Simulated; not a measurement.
# CH₄OSi₂: geometry optimisation

The task: find the minimum of CH₄OSi₂ nearest to the start.

Method: RHF/def2-SVPD; program: unnamed code.

1 further run of the same task is left out (set aside as unsound or not needed).

### Step 1. Where the work starts

SMILES `OC1=[SiH][SiH2]1`, 8 atoms, charge 0, spin multiplicity 1.

Atoms are counted from 1 here; the program's logs count them from 0.

Bond lengths: O1–C2 1.344 Å, O1–H5 0.978 Å, C2–Si3 1.783 Å, C2–Si4 1.878 Å, Si3–Si4 2.286 Å, Si3–H6 1.516 Å, Si4–H7 1.510 Å, Si4–H8 1.505 Å. Angles: C2–O1–H5 110.2°, O1–C2–Si3 149.8°, O1–C2–Si4 132.3°, Si3–C2–Si4 77.2°, C2–Si3–Si4 53.2°, C2–Si3–H6 123.3°, Si4–Si3–H6 143.2°, C2–Si4–Si3 49.5°, C2–Si4–H7 115.3°, C2–Si4–H8 124.5°, Si3–Si4–H7 131.0°, Si3–Si4–H8 116.4°, H7–Si4–H8 108.9°.

As a file:

```mol
CH4OSi2
  3D, bonds by distance, orders not assigned

  8  8  0  0  0  0  0  0  0  0999 V2000
   -0.7114    1.2429   -1.2826 O   0  0
   -0.3339    0.5030   -0.2256 C   0  0
    0.3644    0.3995    1.4115 Si  0  0
   -0.0470   -1.3403   -0.0124 Si  0  0
   -0.4450    2.1746   -1.1539 H   0  0
    1.4538    1.3274    1.9115 H   0  0
    0.8203   -1.9839   -1.0680 H   0  0
   -1.1011   -2.3233    0.4196 H   0  0
  1  2  8  0
  1  5  8  0
  2  3  8  0
  2  4  8  0
  3  4  8  0
  3  6  8  0
  4  7  8  0
  4  8  8  0
M  END
```

### Step 2. Relaxation

input.yaml

```yaml
crystal:
  periodic: [false, false, false]
  atoms:
    - { symbol: O, position_ang: [-0.711423, 1.242921, -1.282642] }
    - { symbol: C, position_ang: [-0.333905, 0.503028, -0.225559] }
    - { symbol: Si, position_ang: [0.364397, 0.399533, 1.411462] }
    - { symbol: Si, position_ang: [-0.047034, -1.340324, -0.012393] }
    - { symbol: H, position_ang: [-0.44504, 2.174623, -1.153937] }
    - { symbol: H, position_ang: [1.453813, 1.327353, 1.9115] }
    - { symbol: H, position_ang: [0.820301, -1.983867, -1.068025] }
    - { symbol: H, position_ang: [-1.101119, -2.323278, 0.419585] }
basis:
  gaussian: { orbitals: def2-SVPD }
hamiltonian:
  xc: hf
output:
  forces: true
relax:
  f_tol: 0.003
  max_steps: 120
```

Started as:

```bash
$ dft run input.yaml --threads 1 --pin off --max-ram 2560MiB --backend cpu --events-out ev --progress --plain --runs-dir out
```

The log of the run:

```text
Warning: RAYON_NUM_THREADS=1 ignored (pool sized by the plan → 1); use --threads N
The last accepted step is kept in <dir> (removed where the run ends without a failure and the disk answers)
Engine: dft, x86_64-unknown-linux-gnu
Functional definition: HF
  exchange = exact_x
  correlation = 0
1256 factors; integrals over basis functions are off by at most 3.6e-4 eV
mean field evaluation 1: about -18841.9376 eV, gradient 3.1e1 eV
mean field evaluation 2: about -18841.9717 eV, gradient 3.1e1 eV
mean field evaluation 4: about -18844.6809 eV, gradient 4.0e0 eV
mean field evaluation 8: about -18844.7748 eV, gradient 2.8e-1 eV
mean field -18844.77600657 eV, -692.5327447935 hartree, gradient 1.1e-5 eV, S^2 0.000000; 0 other end points of the search recorded, 0 dependent functions left out
the calculation of the forces begins
reference -18844.77600657 eV, -692.5327447935 hartree; 23, 23 occupied and 100, 100 virtual orbitals, 1256 factors
relax step   1: F+E_penalty+E_count = -18844.77600657 eV  Δ(F+E_penalty+E_count) = +0.000e0 eV  max|allowed force component| = 1.623e0 eV/Å  Δτ_max = 0.0000 Å  (40 SCF iters, accepted)
these checks for a lower state are left out or cut short: starts, cluster_reference, orbital_swaps, neighbouring_geometries, increment
1256 factors; integrals over basis functions are off by at most 3.4e-4 eV
mean field evaluation 16: about -18844.8585 eV, gradient 2.6e-1 eV
mean field -18844.85866178 eV, -692.5357823165 hartree, gradient 2.9e-5 eV, S^2 0.000000; 0 other end points of the search recorded, 0 dependent functions left out
the calculation of the forces begins
reference -18844.85866178 eV, -692.5357823165 hartree; 23, 23 occupied and 100, 100 virtual orbitals, 1256 factors
relax step   2: F+E_penalty+E_count = -18844.85866178 eV  Δ(F+E_penalty+E_count) = -8.266e-2 eV  max|allowed force component| = 5.520e-1 eV/Å  Δτ_max = 0.0422 Å  (38 SCF iters, accepted)
these checks for a lower state are left out or cut short: starts, cluster_reference, orbital_swaps, neighbouring_geometries, increment
1256 factors; integrals over basis functions are off by at most 3.3e-4 eV
mean field -18844.87788042 eV, -692.5364885885 hartree, gradient 2.4e-5 eV, S^2 0.000000; 0 other end points of the search recorded, 0 dependent functions left out
the calculation of the forces begins
reference -18844.87788042 eV, -692.5364885885 hartree; 23, 23 occupied and 100, 100 virtual orbitals, 1256 factors
relax step   3: F+E_penalty+E_count = -18844.87788042 eV  Δ(F+E_penalty+E_count) = -1.922e-2 eV  max|allowed force component| = 2.321e-1 eV/Å  Δτ_max = 0.0416 Å  (38 SCF iters, accepted)
these checks for a lower state are left out or cut short: starts, cluster_reference, orbital_swaps, neighbouring_geometries, increment
1256 factors; integrals over basis functions are off by at most 3.3e-4 eV
mean field evaluation 32: about -18844.9091 eV, gradient 1.8e-2 eV
mean field -18844.90907522 eV, -692.5376349762 hartree, gradient 3.0e-5 eV, S^2 0.000000; 0 other end points of the search recorded, 0 dependent functions left out
the calculation of the forces begins
reference -18844.90907522 eV, -692.5376349762 hartree; 23, 23 occupied and 100, 100 virtual orbitals, 1256 factors
relax step   4: F+E_penalty+E_count = -18844.90907522 eV  Δ(F+E_penalty+E_count) = -3.119e-2 eV  max|allowed force component| = 4.030e-1 eV/Å  Δτ_max = 0.2000 Å  (36 SCF iters, accepted)
these checks for a lower state are left out or cut short: starts, cluster_reference, orbital_swaps, neighbouring_geometries, increment
1256 factors; integrals over basis functions are off by at most 3.2e-4 eV
mean field -18844.83573862 eV, -692.5349399059 hartree, gradient 1.5e-5 eV, S^2 0.000000; 0 other end points of the search recorded, 0 dependent functions left out
the calculation of the forces begins
reference -18844.83573862 eV, -692.5349399059 hartree; 23, 23 occupied and 100, 100 virtual orbitals, 1256 factors
relax step   5: F+E_penalty+E_count = -18844.83573862 eV  Δ(F+E_penalty+E_count) = +7.334e-2 eV  max|allowed force component| = 1.964e0 eV/Å  Δτ_max = 0.1998 Å  (39 SCF iters, rejected (line search))
these checks for a lower state are left out or cut short: starts, cluster_reference, orbital_swaps, neighbouring_geometries, increment
1256 factors; integrals over basis functions are off by at most 3.2e-4 eV
mean field -18844.93130184 eV, -692.5384517893 hartree, gradient 2.6e-5 eV, S^2 0.000000; 0 other end points of the search recorded, 0 dependent functions left out
the calculation of the forces begins
reference -18844.93130184 eV, -692.5384517893 hartree; 23, 23 occupied and 100, 100 virtual orbitals, 1256 factors
relax step   6: F+E_penalty+E_count = -18844.93130184 eV  Δ(F+E_penalty+E_count) = -2.223e-2 eV  max|allowed force component| = 1.708e-1 eV/Å  Δτ_max = 0.0999 Å  (37 SCF iters, accepted)
these checks for a lower state are left out or cut short: starts, cluster_reference, orbital_swaps, neighbouring_geometries, increment
1256 factors; integrals over basis functions are off by at most 3.3e-4 eV
mean field -18844.90752105 eV, -692.5375778616 hartree, gradient 2.3e-5 eV, S^2 0.000000; 0 other end points of the search recorded, 0 dependent functions left out
the calculation of the forces begins
reference -18844.90752105 eV, -692.5375778616 hartree; 23, 23 occupied and 100, 100 virtual orbitals, 1256 factors
relax step   7: F+E_penalty+E_count = -18844.90752105 eV  Δ(F+E_penalty+E_count) = +2.378e-2 eV  max|allowed force component| = 5.987e-1 eV/Å  Δτ_max = 0.0856 Å  (36 SCF iters, rejected (line search))
these checks for a lower state are left out or cut short: starts, cluster_reference, orbital_swaps, neighbouring_geometries, increment
1256 factors; integrals over basis functions are off by at most 3.2e-4 eV
mean field -18844.93673400 eV, -692.5386514177 hartree, gradient 2.0e-5 eV, S^2 0.000000; 0 other end points of the search recorded, 0 dependent functions left out
the calculation of the forces begins
reference -18844.93673400 eV, -692.5386514177 hartree; 23, 23 occupied and 100, 100 virtual orbitals, 1256 factors
relax step   8: F+E_penalty+E_count = -18844.93673400 eV  Δ(F+E_penalty+E_count) = -5.432e-3 eV  max|allowed force component| = 7.168e-2 eV/Å  Δτ_max = 0.0416 Å  (37 SCF iters, accepted)
these checks for a lower state are left out or cut short: starts, cluster_reference, orbital_swaps, neighbouring_geometries, increment
1256 factors; integrals over basis functions are off by at most 3.3e-4 eV
mean field evaluation 64: about -18844.9032 eV, gradient 4.7e-2 eV
mean field -18844.93808730 eV, -692.5387011504 hartree, gradient 1.9e-5 eV, S^2 0.000000; 0 other end points of the search recorded, 0 dependent functions left out
the calculation of the forces begins
reference -18844.93808730 eV, -692.5387011504 hartree; 23, 23 occupied and 100, 100 virtual orbitals, 1256 factors
relax step   9: F+E_penalty+E_count = -18844.93808730 eV  Δ(F+E_penalty+E_count) = -1.353e-3 eV  max|allowed force component| = 6.435e-2 eV/Å  Δτ_max = 0.0500 Å  (35 SCF iters, accepted)
these checks for a lower state are left out or cut short: starts, cluster_reference, orbital_swaps, neighbouring_geometries, increment
1256 factors; integrals over basis functions are off by at most 3.3e-4 eV
mean field -18844.93748354 eV, -692.5386789626 hartree, gradient 1.6e-5 eV, S^2 0.000000; 0 other end points of the search recorded, 0 dependent functions left out
the calculation of the forces begins
reference -18844.93748354 eV, -692.5386789626 hartree; 23, 23 occupied and 100, 100 virtual orbitals, 1256 factors
relax step  10: F+E_penalty+E_count = -18844.93748354 eV  Δ(F+E_penalty+E_count) = +6.038e-4 eV  max|allowed force component| = 3.380e-2 eV/Å  Δτ_max = 0.0320 Å  (37 SCF iters, rejected (line search))
these checks for a lower state are left out or cut short: starts, cluster_reference, orbital_swaps, neighbouring_geometries, increment
1256 factors; integrals over basis functions are off by at most 3.3e-4 eV
mean field -18844.93849594 eV, -692.5387161676 hartree, gradient 2.3e-5 eV, S^2 0.000000; 0 other end points of the search recorded, 0 dependent functions left out
the calculation of the forces begins
reference -18844.93849594 eV, -692.5387161676 hartree; 23, 23 occupied and 100, 100 virtual orbitals, 1256 factors
relax step  11: F+E_penalty+E_count = -18844.93849594 eV  Δ(F+E_penalty+E_count) = -4.086e-4 eV  max|allowed force component| = 1.463e-2 eV/Å  Δτ_max = 0.0082 Å  (39 SCF iters, accepted)
these checks for a lower state are left out or cut short: starts, cluster_reference, orbital_swaps, neighbouring_geometries, increment
1256 factors; integrals over basis functions are off by at most 3.3e-4 eV
mean field -18844.93851614 eV, -692.5387169099 hartree, gradient 7.8e-5 eV, S^2 0.000000; 0 other end points of the search recorded, 0 dependent functions left out
the calculation of the forces begins
reference -18844.93851614 eV, -692.5387169099 hartree; 23, 23 occupied and 100, 100 virtual orbitals, 1256 factors
relax step  12: F+E_penalty+E_count = -18844.93851614 eV  Δ(F+E_penalty+E_count) = -2.020e-5 eV  max|allowed force component| = 2.525e-3 eV/Å  Δτ_max = 0.0012 Å  (25 SCF iters, accepted)
1256 factors; integrals over basis functions are off by at most 3.3e-4 eV
mean field evaluation 96: about -18844.9371 eV, gradient 3.9e-1 eV
mean field -18844.93851614 eV, -692.5387169099 hartree, gradient 7.8e-5 eV, S^2 0.000000; 1 other end points of the search recorded, 0 dependent functions left out
the calculation of the forces begins
reference -18844.93851614 eV, -692.5387169099 hartree; 23, 23 occupied and 100, 100 virtual orbitals, 1256 factors
Total energy: -18844.93851614 eV, -692.5387169099 hartree
Atom 0 at    -0.770784     1.250235    -1.269608 Å, force     0.000361    -0.002299     0.000603 eV/Å
Atom 1 at    -0.191774     0.514001    -0.316885 Å, force     0.000046     0.002525     0.000227 eV/Å
Atom 2 at     0.703778     0.397356     1.151317 Å, force     0.000061     0.001061     0.000255 eV/Å
Atom 3 at    -0.020312    -1.328296    -0.026379 Å, force    -0.000166    -0.000616    -0.000579 eV/Å
Atom 4 at    -0.666962     2.173486    -1.104533 Å, force    -0.000367     0.001162    -0.000433 eV/Å
Atom 5 at     1.311409     1.307354     2.142378 Å, force     0.000309    -0.000481     0.000144 eV/Å
Atom 6 at     0.835102    -2.160230    -0.909490 Å, force     0.001012    -0.000699    -0.000536 eV/Å
Atom 7 at    -1.200465    -2.153918     0.333191 Å, force    -0.001256    -0.000653     0.000319 eV/Å
Dipole moment:     0.161648     0.320670     0.263124 e Å
```

Run time: 35 s. Hardware: 1 thread of AMD EPYC 7B13 (Zen 3), shared host; peak memory 0.27 GiB.

Step by step: (the energy doesn't fall at every step)

```csv
step,energy from step 1 (eV),largest force component (eV/Å)
1,0.0000,1.6228
2,-0.0827,0.5520
3,-0.1019,0.2321
4,-0.1331,0.4030
5,-0.0597,1.9644
6,-0.1553,0.1708
7,-0.1315,0.5987
8,-0.1607,0.0717
9,-0.1621,0.0644
10,-0.1615,0.0338
11,-0.1625,0.0146
12,-0.1625,0.0025
```

Distances of close pairs at the start and the end, largest changes first:

```csv
bond,before (Å),after (Å),change (Å)
Si3–Si4,2.286,2.211,-0.074
C2–Si3,1.783,1.724,-0.059
Si3–H6,1.516,1.476,-0.040
O1–H5,0.978,0.944,-0.034
Si4–H7,1.510,1.484,-0.026
Si4–H8,1.505,1.484,-0.020
O1–C2,1.344,1.336,-0.008
C2–Si4,1.878,1.873,-0.005
```

### Step 3. What came out

| quantity | value |
| --- | --- |
| energy gained | 0.1625 eV |
| root mean square move | 0.236 Å |
| dipole moment | 2.14 D |

**Reading.** Bond lengths: O1–C2 1.336 Å, O1–H5 0.944 Å, C2–Si3 1.724 Å, C2–Si4 1.873 Å, Si3–Si4 2.211 Å, Si3–H6 1.476 Å, Si4–H7 1.484 Å, Si4–H8 1.484 Å. Angles: C2–O1–H5 111.5°, O1–C2–Si3 150.4°, O1–C2–Si4 133.8°, Si3–C2–Si4 75.7°, C2–Si3–Si4 55.2°, C2–Si3–H6 138.1°, Si4–Si3–H6 166.8°, C2–Si4–Si3 49.1°, C2–Si4–H7 120.8°, C2–Si4–H8 120.8°, Si3–Si4–H7 124.4°, Si3–Si4–H8 124.4°, H7–Si4–H8 106.9°. No frequencies were computed here.
